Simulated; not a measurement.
A first try at a single point from an input written key by key of C2H4SSe, SMILES CC(S)=[Se], using the Python package of the program (0.2.0).

`deck_c2h4sse.py`
```python
'''C2H4SSe through the session interface.'''

import dft as az

deck = {
    'crystal': {
        'periodic': [False, False, False],
        'atoms': [
            {'symbol': 'C', 'position_ang': [0.0383, 0.8814, 0.3417]},
            {'symbol': 'C', 'position_ang': [-0.3258, -0.402, -0.2816]},
            {'symbol': 'S', 'position_ang': [-0.1303, -1.9164, 0.6286]},
            {'symbol': 'Se', 'position_ang': [-0.9882, -0.3802, -2.3563]},
            {'symbol': 'H', 'position_ang': [0.3563, 0.7944, 1.3534]},
            {'symbol': 'H', 'position_ang': [-0.9268, 1.5672, 0.3355]},
            {'symbol': 'H', 'position_ang': [0.7994, 1.434, -0.2682]},
            {'symbol': 'H', 'position_ang': [1.2693, -2.0356, 0.191]},
        ],
    },
    'basis': {'gaussian': {'orbitals': 'def2-SVP'}},
    'hamiltonian': {'xc': 'hf'},
    'output': {'forces': 'yes please'},
}
session = az.Session.from_dict(deck)
report = session.plan(threads=1).execute().report

print(f'E = {report["free_energy_ev"]:.6f} eV = {report["free_energy_ev"] / 27.211386246:.7f} Ha')
print('converged:', report['converged'], ' doubts:', report['published_state_doubts'] or 'none')
symbols = ['C', 'C', 'S', 'Se', 'H', 'H', 'H', 'H']
state = report['mean_field']['state']
print(f'mean field: {state["energy"]["hartree"]:.7f} Ha, <S^2> = {abs(state["spin_squared"]):.4f}, stability: {state.get("stability", {}).get("kind")}')
```

```console
$ python deck_c2h4sse.py
Traceback (most recent call last):
  File "deck_c2h4sse.py", line 23, in <module>
    session = az.Session.from_dict(deck)
dft.RefusalError: output.forces: invalid boolean (true or false expected); given the str 'yes please'
```

Why does it end like this?

The fault: word for flag. The correction:

```diff
--- before
+++ after
@@ -20,3 +20,2 @@
     'hamiltonian': {'xc': 'hf'},
-    'output': {'forces': 'yes please'},
 }
```

After the fix:

```console
$ python deck_c2h4sse.py
E = -78228.148053 eV = -2874.8314160 Ha
converged: True  doubts: none
mean field: -2874.8314160 Ha, <S^2> = 0.0000, stability: minimum
```

What to keep in mind:
- Total energies depend on the basis set; only differences at equal settings carry meaning.
- The geometry is a force-field or estimated start, not a minimum of this method, and the basis set is short of its limit.
- Timing: 2 s on 1 thread of Intel(R) Xeon(R) 6975P-C (Granite Rapids) (shared host), peak memory 0.23 GiB.

(Lines on the test bed's own set-up are left out of the output.)
